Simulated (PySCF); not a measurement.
# isobutyl acetate (C₆H₁₂O₂): a tour of settings

Aim: see how isobutyl acetate (C₆H₁₂O₂) (`CC(=O)OCC(C)C`) answers to the choice of functional, basis, grid and SCF options, and what happens with inputs that are wrong on purpose.

Programs: PySCF 2.14.0, with density-fitted response routines of our own. Each step states its level of theory. These are calculated values for one molecule in the gas phase, unless marked as measured. Atoms count from 0, in the outputs and in this text.

## (1) The starting structure

20 atoms, charge 0, multiplicity 1; geometry from: GFN2-xTB.

Bonds of the start (Å): C0–C1 1.51, C1–O2 1.20, C1–O3 1.34, O3–C4 1.43, C4–C5 1.53, C5–C6 1.53, C5–C7 1.53, C0–H8 1.09, C0–H9 1.09, C0–H10 1.09, C4–H11 1.10, C4–H12 1.09, C5–H13 1.10, C6–H14 1.09, C6–H15 1.09, C6–H16 1.09, C7–H17 1.09, C7–H18 1.09, C7–H19 1.09.

## (2) Shielding tensors: PBE0/pcSseg-1

What the job is given:

```
{"job": {"kind": "nmr", "xc": "PBE0", "basis": "pcSseg-1"}, "charge": 0, "multiplicity": 1}
C      3.272269    -0.099084     0.140930
C      1.908748    -0.713327    -0.046590
O      1.547234    -1.756049     0.430354
O      1.146682     0.059677    -0.827098
C     -0.189695    -0.376604    -1.068756
C     -1.131928     0.007193     0.076794
C     -1.195748     1.524594     0.227735
C     -2.517748    -0.576819    -0.178482
H      3.171196     0.834142     0.690212
H      3.907235    -0.783599     0.694326
H      3.710345     0.123189    -0.828422
H     -0.189109    -1.463354    -1.203088
H     -0.489493     0.114002    -1.997230
H     -0.728048    -0.427679     0.997010
H     -0.197854     1.936626     0.357462
H     -1.797464     1.794629     1.092169
H     -1.640033     1.973640    -0.658296
H     -2.930087    -0.186949    -1.106899
H     -2.471512    -1.660785    -0.248273
H     -3.190141    -0.312766     0.633714
```

With the program's defaults for keys left out, this is: GIAO PBE0/pcSseg-1 NMR shielding, non-relativistic, gas phase.

Launch:

```bash
> OMP_NUM_THREADS=1 python probes_run.py task.json out
```

This one command runs all jobs of the session in turn.

Log:

```text
coarse grid: 16128 points
cycle   1  E = -385.6101646058  dE =  1.001e+00  |g| = 9.148e-01  |ddm| = 3.744e+00
cycle   2  E = -385.3159244955  dE =  2.942e-01  |g| = 1.565e+00  |ddm| = 1.651e+00
cycle   3  E = -385.7585709228  dE = -4.426e-01  |g| = 2.821e-01  |ddm| = 1.194e+00
cycle   4  E = -385.7733577110  dE = -1.479e-02  |g| = 7.659e-02  |ddm| = 2.264e-01
cycle   5  E = -385.7742056404  dE = -8.479e-04  |g| = 2.692e-02  |ddm| = 5.213e-02
cycle   6  E = -385.7743561560  dE = -1.505e-04  |g| = 4.620e-03  |ddm| = 1.924e-02
cycle   7  E = -385.7743603694  dE = -4.213e-06  |g| = 1.284e-03  |ddm| = 4.180e-03
final grid: 154128 points
cycle   8  E = -385.8444995822  dE = -3.600e-05  |g| = 1.508e-02  |ddm| = 3.085e-02
cycle   9  E = -385.8444468659  dE =  5.272e-05  |g| = 2.265e-02  |ddm| = 2.434e-02
cycle  10  E = -385.8445438560  dE = -9.699e-05  |g| = 2.870e-03  |ddm| = 1.482e-02
cycle  11  E = -385.8445453784  dE = -1.522e-06  |g| = 5.048e-04  |ddm| = 1.962e-03
cycle  12  E = -385.8445454183  dE = -3.991e-08  |g| = 1.881e-04  |ddm| = 4.379e-04
cycle  13  E = -385.8445454251  dE = -6.767e-09  |g| = 3.499e-05  |ddm| = 1.527e-04
cycle  14  E = -385.8445454254  dE = -2.589e-10  |g| = 1.024e-05  |ddm| = 3.925e-05
converged SCF energy = -385.8445454254

GIAO shielding tensors (ppm)
atom      isotropic    diamagn.    paramagn.     s11        s22        s33       span
  0 C      163.304     248.494     -85.191    140.413    155.183    194.316     53.903
  1 C       10.788     250.918    -240.130    -91.049     49.981     73.433    164.481
  2 O     -113.159     405.018    -518.176   -407.833   -228.315    296.673    704.506
  3 O      126.629     404.006    -277.376    -53.769    208.644    225.013    278.782
  4 C      113.282     249.129    -135.847     74.635    115.517    149.693     75.058
  5 C      155.503     248.840     -93.337    142.669    159.423    164.415     21.746
  6 C      165.564     249.512     -83.948    150.510    159.337    186.846     36.335
  7 C      166.824     247.551     -80.727    151.904    158.877    189.690     37.786
  8 H       29.490      29.650      -0.160     25.643     29.054     33.772      8.129
  9 H       29.879      26.952       2.927     25.674     28.233     35.730     10.056
 10 H       29.500      27.578       1.922     25.590     28.677     34.234      8.644
 11 H       26.925      33.589      -6.664     22.481     28.729     29.564      7.083
 12 H       28.567      32.933      -4.367     23.922     29.441     32.337      8.416
 13 H       29.739      35.311      -5.572     26.054     29.085     34.078      8.024
 14 H       30.178      32.929      -2.751     24.634     30.008     35.892     11.259
 15 H       30.743      31.334      -0.591     26.572     28.084     37.572     11.000
 16 H       31.272      31.919      -0.647     28.134     28.736     36.947      8.813
 17 H       31.287      30.430       0.857     27.684     29.193     36.983      9.298
 18 H       30.640      30.443       0.197     25.702     28.571     37.649     11.947
 19 H       30.652      29.756       0.896     26.347     28.155     37.453     11.106
```

It took 30 s on 1 thread of Arm Neoverse V2, shared host; peak memory 0.86 GiB.

The references, computed at this level on geometries of the same kind, shield at (ppm): 1H TMS 31.72, 13C TMS 186.9, 17O H2O 336.1. Their shielding less the atom's gives the shift. The references are single molecules in the gas phase, so shifts against H2O, NH3, PH3, H3PO4 or CFCl3 are not on the usual liquid scales and can be off by tens of ppm. Atoms listed in one row are averaged.

| atoms | environment | σ (ppm) | δ (ppm) | δ scaled to CDCl3 |
| --- | --- | --- | --- | --- |
| C1 | ester carbonyl carbon | 10.8 | 176.1 | 170.0 |
| C4 | sp3 CH2 bonded to O | 113.3 | 73.6 | 70.0 |
| C5 | sp3 CH | 155.5 | 31.4 | 28.8 |
| C0 | methyl carbon α to a carbonyl | 163.3 | 23.6 | 21.1 |
| C6, C7 | methyl carbon | 166.2 | 20.7 | 18.3 |
| H11, H12 | hydrogen on an sp3 CH2 bonded to O | 27.75 | 3.97 | 3.85 |
| H8, H9, H10 | hydrogen on a methyl carbon α to a carbonyl | 29.62 | 2.09 | 2.08 |
| H13 | hydrogen on an sp3 CH | 29.74 | 1.98 | 1.97 |
| H14, H15, H16, H17, H18, H19 | hydrogen on a methyl carbon | 30.80 | 0.92 | 0.97 |
| O2 | ester carbonyl oxygen | -113.2 | 449.2 | – |
| O3 | ester alkoxy oxygen | 126.6 | 209.4 | – |

The scaled column applies a straight-line fit of computed shieldings to shifts measured in CDCl3 (root-mean-square error 0.16 ppm for H, 1.9 ppm for C).

Charges from the same density, by scheme (e):

| atoms | Mulliken | IAO | Hirshfeld | ESP fit |
| --- | --- | --- | --- | --- |
| C0 | -0.23 | -0.48 | -0.12 | -0.67 |
| C1 | 0.37 | 0.53 | 0.22 | 0.87 |
| O2 | -0.41 | -0.47 | -0.26 | -0.57 |
| O3 | -0.47 | -0.35 | -0.10 | -0.41 |
| C4 | 0.12 | -0.06 | 0.01 | -0.12 |
| C5 | -0.41 | -0.10 | -0.03 | 0.43 |
| C6, C7 | -0.22 | -0.42 | -0.12 | -0.57 |

Mayer bond orders: C0–C1 1.00, C1–O2 1.95, C1–O3 1.09, O3–C4 0.84, C4–C5 1.00, C5–C6 1.02, C5–C7 1.04.

The fields below are evaluated on a grid from the run's orbitals.

Frontier orbitals at PBE0/pcSseg-1, with the share of their density that lies nearest to each atom:

| orbital | energy (eV) | lies on |
| --- | --- | --- |
| HOMO | -7.90 | O2 69 %; O3 10 %; C0 7 % |
| LUMO | 0.45 | C1 44 %; O2 26 %; O3 9 % |

ELF in a plane through or near 8 of the atoms.

Ten even steps from ' ' (0.00) to '@' (1.00):
```
                                                        
                                                        
                                                        
                          ==++..  ....                  
                        --@@@@++::++**::                
          ::%%@@@@--    ==@@@@%%**%%%%++..              
          ++@@@@@@**      @@@@##--**##==                
          ++@@@@@@==      ::++++::====                  
        ..--**####::..::::  ..##@@##    ....            
      ..==##--::####====::  --....++====++--..          
      ::##@@%%==@@++--++....++::==%%**==##==..          
      ::##@@%%++##....--  ..--++++%%==--**--..          
        ::++::  --####++..  ::  ..==%%##++..            
                ::**####::..==    ##@@@@##              
                ::++****::  --    %%@@@@%%              
                ..::--::          ==@@@@++              
                                    ::::                
                                                        
                                                        
                                                        
```
The map spans 13.2 Å across and 9.2 Å up, centred on the molecule. Atoms in the plane (x, y in Å): C0 (-3.3, 0.2), C1 (-2.0, -0.6), C5 (1.1, 0.0), C6 (1.3, 1.5), C7 (2.5, -0.7), H8 (-3.1, 1.2), H14 (0.3, 2.0), H18 (2.4, -1.8).

log10 of the density (e/Å³) in the same plane.

Ten even steps from ' ' (-4.0) to '@' (1.6):
```
                                                        
                              ......                    
                        ..::::::::::::::..              
              ....    ..::--========----::              
          ..::::::....::--==++++++++++==--..            
      ..::--======--::::==++**######**++--::            
      ..--==++**++==----==++**##%%##**++--::..          
    ..::--++**##**++======++**######**==--::::          
    ::--==**######**++++++++++######++++====--..        
    ::--++**##@@##******++++**##%%##******++--::..      
    ::--++**##########****++**##%%######**++==::..      
    ::--++******##%%##**++++****####@@@@##++==::..      
    ..::--====++**######++++++++++**####**++--::..      
      ..::----==++**##**++++++====**####**==--..        
        ..::::--==++**++++========++****++--::..        
            ..::--========--------======--::..          
              ..::::----::::::::::::----::..            
                  ......        ..........              
                                                        
                                                        
```
The map spans 13.2 Å across and 9.2 Å up, centred on the molecule. Atoms in the plane (x, y in Å): C0 (-3.3, 0.2), C1 (-2.0, -0.6), C5 (1.1, 0.0), C6 (1.3, 1.5), C7 (2.5, -0.7), H8 (-3.1, 1.2), H14 (0.3, 2.0), H18 (2.4, -1.8).

On the surface of density 0.002 e/bohr³ the electrostatic potential runs from -1.68 V near O2 to 0.86 V near H8.

## (3) Excited states and response: PBE0/def2-SVPD

The job, as its differences from that of step 2:

```diff
@@ -1,2 +1,2 @@
-{"job": {"kind": "nmr", "xc": "PBE0", "basis": "pcSseg-1"}, "charge": 0, "multiplicity": 1}
+{"job": {"kind": "uv", "xc": "PBE0", "basis": "def2-SVPD", "nstates": 6, "ntriplets": 2}, "charge": 0, "multiplicity": 1}
 C      3.272269    -0.099084     0.140930
```

With the program's defaults for keys left out, this is: TDDFT PBE0/def2-SVPD, vertical, gas phase, core orbitals frozen in the response.

Log:

```text
coarse grid: 16128 points
cycle   1  E = -385.4031141893  dE =  9.285e-01  |g| = 8.770e-01  |ddm| = 6.819e+00
cycle   2  E = -385.1059067165  dE =  2.972e-01  |g| = 1.534e+00  |ddm| = 2.975e+00
cycle   3  E = -385.5468196206  dE = -4.409e-01  |g| = 2.661e-01  |ddm| = 2.138e+00
cycle   4  E = -385.5604300868  dE = -1.361e-02  |g| = 7.399e-02  |ddm| = 3.668e-01
cycle   5  E = -385.5612763190  dE = -8.462e-04  |g| = 2.678e-02  |ddm| = 1.009e-01
cycle   6  E = -385.5614308253  dE = -1.545e-04  |g| = 4.119e-03  |ddm| = 4.606e-02
cycle   7  E = -385.5614343697  dE = -3.544e-06  |g| = 1.157e-03  |ddm| = 1.005e-02
final grid: 154128 points
cycle   8  E = -385.6301072749  dE = -4.472e-05  |g| = 1.399e-02  |ddm| = 1.729e-01
cycle   9  E = -385.6300593193  dE =  4.796e-05  |g| = 2.109e-02  |ddm| = 5.069e-02
cycle  10  E = -385.6301474860  dE = -8.817e-05  |g| = 2.674e-03  |ddm| = 2.764e-02
cycle  11  E = -385.6301488638  dE = -1.378e-06  |g| = 5.176e-04  |ddm| = 3.386e-03
cycle  12  E = -385.6301489090  dE = -4.522e-08  |g| = 1.881e-04  |ddm| = 8.373e-04
cycle  13  E = -385.6301489160  dE = -7.028e-09  |g| = 3.829e-05  |ddm| = 3.375e-04
cycle  14  E = -385.6301489164  dE = -3.309e-10  |g| = 1.114e-05  |ddm| = 1.072e-04
converged SCF energy = -385.6301489164

Static polarisability (au): isotropic 80.138, principal 69.003 77.918 93.493

Singlet excitations
state   eV       nm        f      main configurations
  1   5.9527    208.3   0.00112   H->L 0.94
  2   7.5248    164.8   0.01445   H->L+1 0.87
  3   7.7728    159.5   0.12475   H-1->L 0.89
  4   8.0923    153.2   0.01496   H-1->L+1 0.90
  5   8.1519    152.1   0.00327   H->L+2 0.84
  6   8.2672    150.0   0.00106   H-2->L 0.65, H-5->L 0.13, H-3->L 0.12

Triplet excitations (Tamm-Dancoff, eV): 5.3958 6.1238
```

Run time: 55 s. Hardware: 1 thread of Arm Neoverse V2, shared host; peak memory 1 GiB.

The orbitals next to the gap, with their largest atomic shares:

| orbital | eV | atoms |
| --- | --- | --- |
| HOMO−3 | -9.55 | C5 24 %, C7 19 %, C6 15 % |
| HOMO−2 | -9.32 | C5 21 %, C6 19 %, C4 11 % |
| HOMO−1 | -8.55 | O3 33 %, O2 20 %, C4 13 % |
| HOMO | -8.00 | O2 65 %, O3 10 %, C0 8 % |
| LUMO | 0.29 | C1 36 %, O2 29 %, O3 12 % |
| LUMO+1 | 0.63 | C0 14 %, C1 12 %, C6 10 % |
| LUMO+2 | 1.02 | C7 17 %, C0 13 %, H17 8 % |

With each of the 6 states as a Gaussian band of 0.4 eV half-width at 1/e, the curve within the window shown has maxima at 160 nm (ε 5,800) L/(mol cm). Beyond the last state computed it falls off for lack of states. The curve at chosen wavelengths:

nm, ε (L/mol/cm) and a bar:
```
      145        316 ##
      148        936 #####
      152       2664 ##############
      155       4377 #######################
      159       5800 ##############################
      162       5453 ############################
      166       3619 ###################
      169       2143 ###########
      173        835 ####
      176        352 ##
      179        132 #
      183         31 
      186         11 
      190          7 
      193         11 
      197         21 
      200         30 
      203         38 
      207         45 
      210         45 
      214         39 
      217         32 
      221         22 
      224         16 
      228          9 
      231          6
```

Leading natural transition orbitals of singlet state 3: the hole lies on O3 34 %; C4, C5 about 13 % each; O2 14 %; the particle on C1 42 %; O2 24 %; O3 8 %.

Leading natural transition orbitals of singlet state 1: the hole lies on O2 74 %; O3 9 %; the particle on C1 48 %; O2 27 %; O3 10 %.

Further results of this job:

| property | computed |
| --- | --- |
| dipole moment (D) | 1.83 |
| polarisability (Å³) | 11.88 |
| HOMO–LUMO gap (eV) | 8.29 |
| −ε(HOMO) (eV) | 8.00 |

## (4) Ultraviolet spectrum: LDA/3-21G

The job, as its differences from that of step 3:

```diff
@@ -1,2 +1,2 @@
-{"job": {"kind": "uv", "xc": "PBE0", "basis": "def2-SVPD", "nstates": 6, "ntriplets": 2}, "charge": 0, "multiplicity": 1}
+{"job": {"kind": "uv", "xc": "LDA", "basis": "3-21G", "nstates": 12, "ntriplets": 0, "tda": true}, "charge": 0, "multiplicity": 1}
 C      3.272269    -0.099084     0.140930
```

With the program's defaults for keys left out, this is: TDA LDA/3-21G, vertical, gas phase, core orbitals frozen in the response.

Log:

```text
coarse grid: 16128 points
cycle   1  E = -380.6444369456  dE =  6.924e-01  |g| = 1.029e+00  |ddm| = 4.198e+00
cycle   2  E = -379.8152958136  dE =  8.291e-01  |g| = 2.236e+00  |ddm| = 3.231e+00
cycle   3  E = -380.7650637344  dE = -9.498e-01  |g| = 7.040e-01  |ddm| = 2.665e+00
cycle   4  E = -380.8655467123  dE = -1.005e-01  |g| = 1.285e-01  |ddm| = 7.016e-01
cycle   5  E = -380.8674943288  dE = -1.948e-03  |g| = 7.365e-02  |ddm| = 1.531e-01
cycle   6  E = -380.8686491191  dE = -1.155e-03  |g| = 1.291e-02  |ddm| = 7.411e-02
cycle   7  E = -380.8686853762  dE = -3.626e-05  |g| = 3.541e-03  |ddm| = 1.715e-02
cycle   8  E = -380.8686885304  dE = -3.154e-06  |g| = 4.808e-04  |ddm| = 5.451e-03
final grid: 154128 points
cycle   9  E = -380.9542908070  dE = -3.212e-05  |g| = 6.221e-03  |ddm| = 2.803e-02
cycle  10  E = -380.9542636852  dE =  2.712e-05  |g| = 1.358e-02  |ddm| = 1.575e-02
cycle  11  E = -380.9542962316  dE = -3.255e-05  |g| = 3.153e-03  |ddm| = 1.223e-02
cycle  12  E = -380.9542981813  dE = -1.950e-06  |g| = 4.850e-04  |ddm| = 2.959e-03
cycle  13  E = -380.9542982236  dE = -4.224e-08  |g| = 1.606e-04  |ddm| = 5.411e-04
cycle  14  E = -380.9542982294  dE = -5.834e-09  |g| = 2.350e-05  |ddm| = 1.833e-04
cycle  15  E = -380.9542982295  dE = -1.398e-10  |g| = 4.821e-06  |ddm| = 3.890e-05
converged SCF energy = -380.9542982295

Static polarisability (au): isotropic 64.856, principal 54.371 62.120 78.079

Singlet excitations
state   eV       nm        f      main configurations
  1   5.7685    214.9   0.00254   H->L 0.99
  2   7.2423    171.2   0.05087   H-1->L 0.47, H-2->L 0.28, H-5->L 0.10
  3   7.3096    169.6   0.02564   H-2->L 0.68, H-1->L 0.18, H-4->L 0.10
  4   7.5673    163.8   0.00650   H-3->L 0.95
  5   7.9378    156.2   0.00205   H->L+1 0.98
  6   7.9891    155.2   0.00135   H-4->L 0.55, H-5->L 0.39
  7   8.4045    147.5   0.03703   H->L+2 0.66, H-5->L 0.18
  8   8.7010    142.5   0.05207   H-1->L+1 0.41, H->L+2 0.18, H-6->L 0.09
  9   8.7633    141.5   0.02248   H->L+3 0.96
 10   8.8921    139.4   0.00584   H-6->L 0.42, H-7->L 0.33, H-1->L+1 0.18
 11   8.9693    138.2   0.00343   H->L+4 0.33, H-1->L+1 0.29, H-7->L 0.22
 12   9.1842    135.0   0.09574   H->L+4 0.46, H-7->L 0.16, H-6->L 0.10
```

Wall time 8.8 s (1 thread of Arm Neoverse V2, shared host); peak memory 0.44 GiB.

This run: HOMO -5.75 eV, LUMO -0.30 eV; lowest singlet 5.77 eV.

## (5) NMR shieldings: PBE0/6-31G*

The job, as its differences from that of step 4:

```diff
@@ -1,2 +1,2 @@
-{"job": {"kind": "uv", "xc": "LDA", "basis": "3-21G", "nstates": 12, "ntriplets": 0, "tda": true}, "charge": 0, "multiplicity": 1}
+{"job": {"kind": "nmr", "xc": "PBE0", "basis": "6-31G*", "pop": false, "scf": {"diis": false, "max_cycle": 96}}, "charge": 0, "multiplicity": 1}
 C      3.272269    -0.099084     0.140930
```

Level: GIAO PBE0/6-31G* NMR shielding, non-relativistic, gas phase.

Log:

```text
final grid: 154128 points
cycle   1  E = -385.7087044851  dE =  1.004e+00  |g| = 9.134e-01  |ddm| = 3.909e+00
cycle   2  E = -385.4155792835  dE =  2.931e-01  |g| = 1.543e+00  |ddm| = 1.887e+00
cycle   3  E = -384.9605617963  dE =  4.550e-01  |g| = 2.157e+00  |ddm| = 2.518e+00
cycle   4  E = -382.0912366663  dE =  2.869e+00  |g| = 3.913e+00  |ddm| = 6.242e+00
cycle   5  E = -375.8439682903  dE =  6.247e+00  |g| = 5.778e+00  |ddm| = 1.407e+01
cycle   6  E = -348.9691610074  dE =  2.687e+01  |g| = 9.662e+00  |ddm| = 1.641e+01
cycle   7  E = -269.4865792938  dE =  7.948e+01  |g| = 1.361e+01  |ddm| = 4.455e+01
cycle   8  E = -152.8151199299  dE =  1.167e+02  |g| = 1.695e+01  |ddm| = 5.142e+01
cycle   9  E = -25.8146005705  dE =  1.270e+02  |g| = 1.564e+01  |ddm| = 6.521e+01
cycle  10  E = 2.5928777095  dE =  2.841e+01  |g| = 1.724e+01  |ddm| = 6.448e+01
[... 76 cycles left out ...]
cycle  87  E = -24.7007332524  dE = -2.796e+01  |g| = 1.719e+01  |ddm| = 4.502e+01
cycle  88  E = 3.2578620353  dE =  2.796e+01  |g| = 1.708e+01  |ddm| = 4.502e+01
cycle  89  E = -24.7007332524  dE = -2.796e+01  |g| = 1.719e+01  |ddm| = 4.502e+01
cycle  90  E = 3.2578620353  dE =  2.796e+01  |g| = 1.708e+01  |ddm| = 4.502e+01
cycle  91  E = -24.7007332524  dE = -2.796e+01  |g| = 1.719e+01  |ddm| = 4.502e+01
cycle  92  E = 3.2578620353  dE =  2.796e+01  |g| = 1.708e+01  |ddm| = 4.502e+01
cycle  93  E = -24.7007332524  dE = -2.796e+01  |g| = 1.719e+01  |ddm| = 4.502e+01
cycle  94  E = 3.2578620353  dE =  2.796e+01  |g| = 1.708e+01  |ddm| = 4.502e+01
cycle  95  E = -24.7007332524  dE = -2.796e+01  |g| = 1.719e+01  |ddm| = 4.502e+01
cycle  96  E = 3.2578620353  dE =  2.796e+01  |g| = 1.708e+01  |ddm| = 4.502e+01
SCF not converged, last energy = 3.2578620353
```

Wall time 66 s (1 thread of Arm Neoverse V2, shared host); peak memory 0.63 GiB.

**What went wrong.** The SCF swings between two densities 27.96 Eh apart: plain iteration without DIIS overshoots. Cure: turn DIIS on. Numbers printed on the way are no properties of the molecule.

[end of part 1 of 2]
